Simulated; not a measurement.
This script for a rigid scan of one bond length of BClH6NP, SMILES [NH3+][BH-](P)Cl with the program's Python interface holds a mistake.

The script, `scan_bclh6np.py`:
```python
"""Potential curve of BClH6NP along one bond."""

import dft as az
from ase import Atoms
import numpy as np

atoms = Atoms(["N", "B", "P", "Cl", "H", "H", "H", "H", "H", "H"], positions=[
    (-0.7512, -0.702, 0.2995),
    (-0.2881, 0.6982, -0.1345),
    (1.6521, 0.7646, -0.2863),
    (-1.0426, 1.1328, -1.7738),
    (-0.3281, -0.9445, 1.2236),
    (-0.466, -1.4122, -0.4121),
    (-1.792, -0.7088, 0.3924),
    (-0.6383, 1.5011, 0.6744),
    (1.8917, 0.1672, 1.016),
    (1.7624, -0.4965, -0.9991),
])
geometry = az.Crystal.molecule_from_ase(atoms)

symbols = [site.symbol for site in geometry.cartesian_sites]
start = np.array([site.position_ang for site in geometry.cartesian_sites])
axis = (start[3] - start[1]) / np.linalg.norm(start[3] - start[1])
moving = [3]
lengths, energies = [1.58, 1.71, 1.86, 2.04, 2.32, 2.78, 3.34, 4.08], []
for length in lengths:
    xyz = start.copy()
    xyz[moving] += (length - np.linalg.norm(start[3] - start[1])) * axis
    point = az.Crystal.molecule()
    for symbol, place in zip(symbols, xyz):
        point = point.atom(symbol, place.tolist())
    calculation = point.calculation()
    calculation = calculation.basis(gaussian="def2-SVP")
    calculation = calculation.functional("R2SCAN0")
    calculation = calculation.spin("collinear")
    r = calculation.run(threads=1).report
    energies.append(r["free_energy"])
    print(f"r = {length:6.3f} A  E = {energies[-1]:.5f} eV  <S^2> = {abs(r['mean_field']['state']['spin_squared']):.3f}")

print("energy above the lowest point (eV):", [round(e - min(energies), 3) for e in energies])
```

```console
$ python scan_bclh6np.py
Traceback (most recent call last):
  File "scan_bclh6np.py", line 37, in <module>
    energies.append(r["free_energy"])
                    ~^^^^^^^^^^^^^^^
KeyError: 'free_energy'
$ echo $?
1
```

Find the fault and give the corrected script.

The fault: the report has no such key (the free energy stands under free_energy_ev). Mended:

`scan_bclh6np.py`
```python
"""Potential curve of BClH6NP along one bond."""

import dft as az
from ase import Atoms
import numpy as np

atoms = Atoms(["N", "B", "P", "Cl", "H", "H", "H", "H", "H", "H"], positions=[
    (-0.7512, -0.702, 0.2995),
    (-0.2881, 0.6982, -0.1345),
    (1.6521, 0.7646, -0.2863),
    (-1.0426, 1.1328, -1.7738),
    (-0.3281, -0.9445, 1.2236),
    (-0.466, -1.4122, -0.4121),
    (-1.792, -0.7088, 0.3924),
    (-0.6383, 1.5011, 0.6744),
    (1.8917, 0.1672, 1.016),
    (1.7624, -0.4965, -0.9991),
])
geometry = az.Crystal.molecule_from_ase(atoms)

symbols = [site.symbol for site in geometry.cartesian_sites]
start = np.array([site.position_ang for site in geometry.cartesian_sites])
axis = (start[3] - start[1]) / np.linalg.norm(start[3] - start[1])
moving = [3]
lengths, energies = [1.58, 1.71, 1.86, 2.04, 2.32, 2.78, 3.34, 4.08], []
for length in lengths:
    xyz = start.copy()
    xyz[moving] += (length - np.linalg.norm(start[3] - start[1])) * axis
    point = az.Crystal.molecule()
    for symbol, place in zip(symbols, xyz):
        point = point.atom(symbol, place.tolist())
    calculation = point.calculation()
    calculation = calculation.basis(gaussian="def2-SVP")
    calculation = calculation.functional("R2SCAN0")
    calculation = calculation.spin("collinear")
    r = calculation.run(threads=1).report
    energies.append(r["free_energy_ev"])
    print(f"r = {length:6.3f} A  E = {energies[-1]:.5f} eV  <S^2> = {abs(r['mean_field']['state']['spin_squared']):.3f}")

print("energy above the lowest point (eV):", [round(e - min(energies), 3) for e in energies])
```

The mended script runs so:

```console
$ python scan_bclh6np.py
r =  1.580 A  E = -24064.39044 eV  <S^2> = 0.000
r =  1.710 A  E = -24065.22519 eV  <S^2> = 0.000
r =  1.860 A  E = -24065.47115 eV  <S^2> = 0.000
r =  2.040 A  E = -24065.25317 eV  <S^2> = 0.000
r =  2.320 A  E = -24064.49428 eV  <S^2> = 0.000
r =  2.780 A  E = -24063.14060 eV  <S^2> = 0.000
r =  3.340 A  E = -24061.91190 eV  <S^2> = 0.250
r =  4.080 A  E = -24061.14616 eV  <S^2> = 0.588
energy above the lowest point (eV): [1.081, 0.246, 0.0, 0.218, 0.977, 2.331, 3.559, 4.325]
```

Notes:
- Total energies depend on the basis set; only differences at equal settings carry meaning.
- The rest of the molecule is held rigid at a force-field or estimated start geometry, and the basis set is modest; single-reference methods fail as a bond breaks.
- The expectation value of S² is noticeably off S(S+1) in at least one run, so that state is spin-contaminated.
- Timing: 100 s on 1 thread of Arm Neoverse V2 (shared host), peak memory 0.39 GiB.
